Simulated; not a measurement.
# C3H6SSi: single point from an input written key by key

Aim: a single point from an input written key by key, for C3H6SSi, run from a script. SMILES: C=C([SiH3])C=S.

All numbers are computed with the Python package of the program. Level of theory: PBE/cc-pVDZ.

**1. The system**

Bond lengths: C1–C2 1.288 Å, C2–Si3 1.826 Å, C2–C4 1.495 Å, C4–S5 1.730 Å, C1–H6 1.098 Å, C1–H7 1.127 Å, Si3–H8 1.454 Å, Si3–H9 1.544 Å, Si3–H10 1.500 Å, C4–H11 1.060 Å. Angles (14 of 15 angles, heavy atoms first): C1–C2–Si3 121.3°, C1–C2–C4 125.5°, Si3–C2–C4 113.1°, C2–C4–S5 126.1°, C2–C1–H6 127.7°, C2–C1–H7 122.6°, C2–Si3–H8 112.2°, C2–Si3–H9 111.7°, C2–Si3–H10 110.8°, C2–C4–H11 116.2°, S5–C4–H11 117.0°, H6–C1–H7 109.6°, H8–Si3–H9 109.0°, H8–Si3–H10 106.3°.

No structure file is read: the coordinates are typed or built in the script.

**2. Script**

Contents of deck_c3h6ssi.py:

```python
import dft
import numpy as np

deck = {
    "crystal": {
        "periodic": [False, False, False],
        "atoms": [
            {"symbol": "C", "position_ang": [-0.9293, 1.179, 0.3109]},
            {"symbol": "C", "position_ang": [-0.2344, 0.1809, -0.1142]},
            {"symbol": "Si", "position_ang": [0.9926, -0.6447, 0.956]},
            {"symbol": "C", "position_ang": [-0.2805, -0.3825, -1.4984]},
            {"symbol": "S", "position_ang": [-1.3738, 0.0877, -2.7545]},
            {"symbol": "H", "position_ang": [-0.8859, 1.6554, 1.2987]},
            {"symbol": "H", "position_ang": [-1.6864, 1.7111, -0.3331]},
            {"symbol": "H", "position_ang": [0.7137, -2.0627, 1.1191]},
            {"symbol": "H", "position_ang": [1.0716, 0.0156, 2.3495]},
            {"symbol": "H", "position_ang": [2.3664, -0.5523, 0.3601]},
            {"symbol": "H", "position_ang": [0.3114, -1.2445, -1.6735]},
        ],
    },
    "basis": {"gaussian": {"orbitals": "cc-pVDZ"}},
    "hamiltonian": {"xc": "pbe"},
    "output": {"forces": True},
}
session = dft.Session.from_dict(deck)
rep = session.plan(threads=1).execute().report

print("reference energy %16.6f eV" % rep["reference_energy_ev"])
print("total energy     %16.6f eV" % rep["free_energy_ev"])
print("occupied orbitals outside the frozen core (up, down):", rep["n_occupied"], " frozen:", rep["n_frozen"], " virtual:", rep["n_virtual"])
symbols = ["C", "C", "Si", "C", "S", "H", "H", "H", "H", "H", "H"]

forces = np.array(rep["forces_ev_ang"])
print("largest force", round(float(np.linalg.norm(forces, axis=1).max()), 4), "eV/A, rms", round(float(np.sqrt((forces ** 2).mean())), 4))
charges = rep["charge_distribution"]
dipole = np.array(charges["dipole_moment_e_ang"]) * 4.803205
print("dipole (D): {:.3f} {:.3f} {:.3f}, length {:.3f}".format(*dipole, np.linalg.norm(dipole)))
print("atom  Mulliken   Lowdin")
for symbol, m, l in zip(symbols, charges["mulliken_charges_e"], charges["lowdin_charges_e"]):
    print(f"{symbol:4s} {m:9.3f} {l:8.3f}")
```

**3. Running it**

Run with:

```bash
python deck_c3h6ssi.py
```

The log of the run:

```text
reference energy    -21906.765754 eV
total energy        -21906.765754 eV
occupied orbitals outside the frozen core (up, down): [27, 27]  frozen: 0  virtual: [81, 81]
largest force 5.4819 eV/A, rms 1.5613
dipole (D): 0.441 0.245 1.785, length 1.855
atom  Mulliken   Lowdin
C        0.069    0.073
C       -0.121   -0.209
Si       0.148    0.201
C       -0.042   -0.124
S       -0.103    0.146
H        0.042    0.028
H        0.048    0.021
H       -0.029   -0.048
H       -0.036   -0.040
H       -0.029   -0.045
H        0.053   -0.004
```

Wall time 4.9 s (1 thread of Arm Neoverse V1, shared host); peak memory 0.21 GiB.

**4. What the engine kept of the run**

From the engine's report, whether the script printed it or not:

```tsv
item	value
SCF cycles in all	24
orbitals	108
total energy (eV)	-21906.76575
```

**5. The same input on the command line**

Run from a file, the same calculation prints its log.

Contents of input.yaml:

```yaml
crystal:
  periodic: [false, false, false]
  atoms:
    - { symbol: C, position_ang: [-0.9293, 1.179, 0.3109] }
    - { symbol: C, position_ang: [-0.2344, 0.1809, -0.1142] }
    - { symbol: Si, position_ang: [0.9926, -0.6447, 0.956] }
    - { symbol: C, position_ang: [-0.2805, -0.3825, -1.4984] }
    - { symbol: S, position_ang: [-1.3738, 0.0877, -2.7545] }
    - { symbol: H, position_ang: [-0.8859, 1.6554, 1.2987] }
    - { symbol: H, position_ang: [-1.6864, 1.7111, -0.3331] }
    - { symbol: H, position_ang: [0.7137, -2.0627, 1.1191] }
    - { symbol: H, position_ang: [1.0716, 0.0156, 2.3495] }
    - { symbol: H, position_ang: [2.3664, -0.5523, 0.3601] }
    - { symbol: H, position_ang: [0.3114, -1.2445, -1.6735] }
basis:
  gaussian: { orbitals: cc-pVDZ }
hamiltonian:
  xc: pbe
output:
  forces: true
```

Run with:

```bash
dft run input.yaml --threads 1 --pin off --max-ram 4096MiB --backend cpu --events-out ev --progress --plain --runs-dir out
```

The log of the run (excerpt; [...] marks lines left out):

```text
Warning: RAYON_NUM_THREADS=1 ignored (pool sized by the plan → 1); use --threads N
[...]
Functional definition: PBE
[...]
1377 factors; their error is unknown
[...]
mean field -21906.76571605 eV, -805.0587911256 hartree, gradient 2.1e-5 eV, S^2 0.000000; 1 other end points of the search recorded, 0 dependent functions left out
[...]
reference -21906.76575407 eV, -805.0587925229 hartree; 27, 27 occupied and 81, 81 virtual orbitals, 1377 factors
Total energy: -21906.76575407 eV, -805.0587925229 hartree
Atom 0 at    -0.929300     1.179000     0.310900 Å, force    -3.413214     4.245590     0.613271 eV/Å
Atom 1 at    -0.234400     0.180900    -0.114200 Å, force     1.927375    -2.961737    -2.490423 eV/Å
Atom 2 at     0.992600    -0.644700     0.956000 Å, force     1.452587     0.436342     1.587816 eV/Å
Atom 3 at    -0.280500    -0.382500    -1.498400 Å, force    -3.266167     2.095156    -0.790381 eV/Å
Atom 4 at    -1.373800     0.087700    -2.754500 Å, force     1.641152    -0.555414     1.689605 eV/Å
Atom 5 at    -0.885900     1.655400     1.298700 Å, force     0.321692    -0.356521     0.324112 eV/Å
Atom 6 at    -1.686400     1.711100    -0.333100 Å, force     0.467916    -0.462455     0.029557 eV/Å
Atom 7 at     0.713700    -2.062700     1.119100 Å, force    -0.299580    -1.012377     0.088581 eV/Å
Atom 8 at     1.071600     0.015600     2.349500 Å, force    -0.148858    -0.198566    -0.489854 eV/Å
Atom 9 at     2.366400    -0.552300     0.360100 Å, force     0.159098     0.032312    -0.165202 eV/Å
Atom 10 at     0.311400    -1.244500    -1.673500 Å, force     1.158000    -1.262329    -0.397082 eV/Å
Dipole moment:     0.091865     0.051057     0.371721 e Å
```

Wall time 4.8 s (1 thread of Arm Neoverse V1, shared host); peak memory 0.14 GiB.

Script and command line differ by 0.000 meV in the energy.

**6. What came out**

| quantity | value |
| --- | --- |
| total energy | -21906.7658 eV |
| largest force | 5.482 eV/Å |
| dipole moment | 1.86 D |

What this shows: Forces reach 5.48 eV/Å, so the atoms aren't at rest. Reading the output:
- The geometry is a force-field or estimated start, not a minimum of this method, and the basis set is short of its limit.
- The Löwdin charges here are taken after orthogonalising the functions within each atom; they differ from plain Löwdin charges, and their signs can be unphysical.
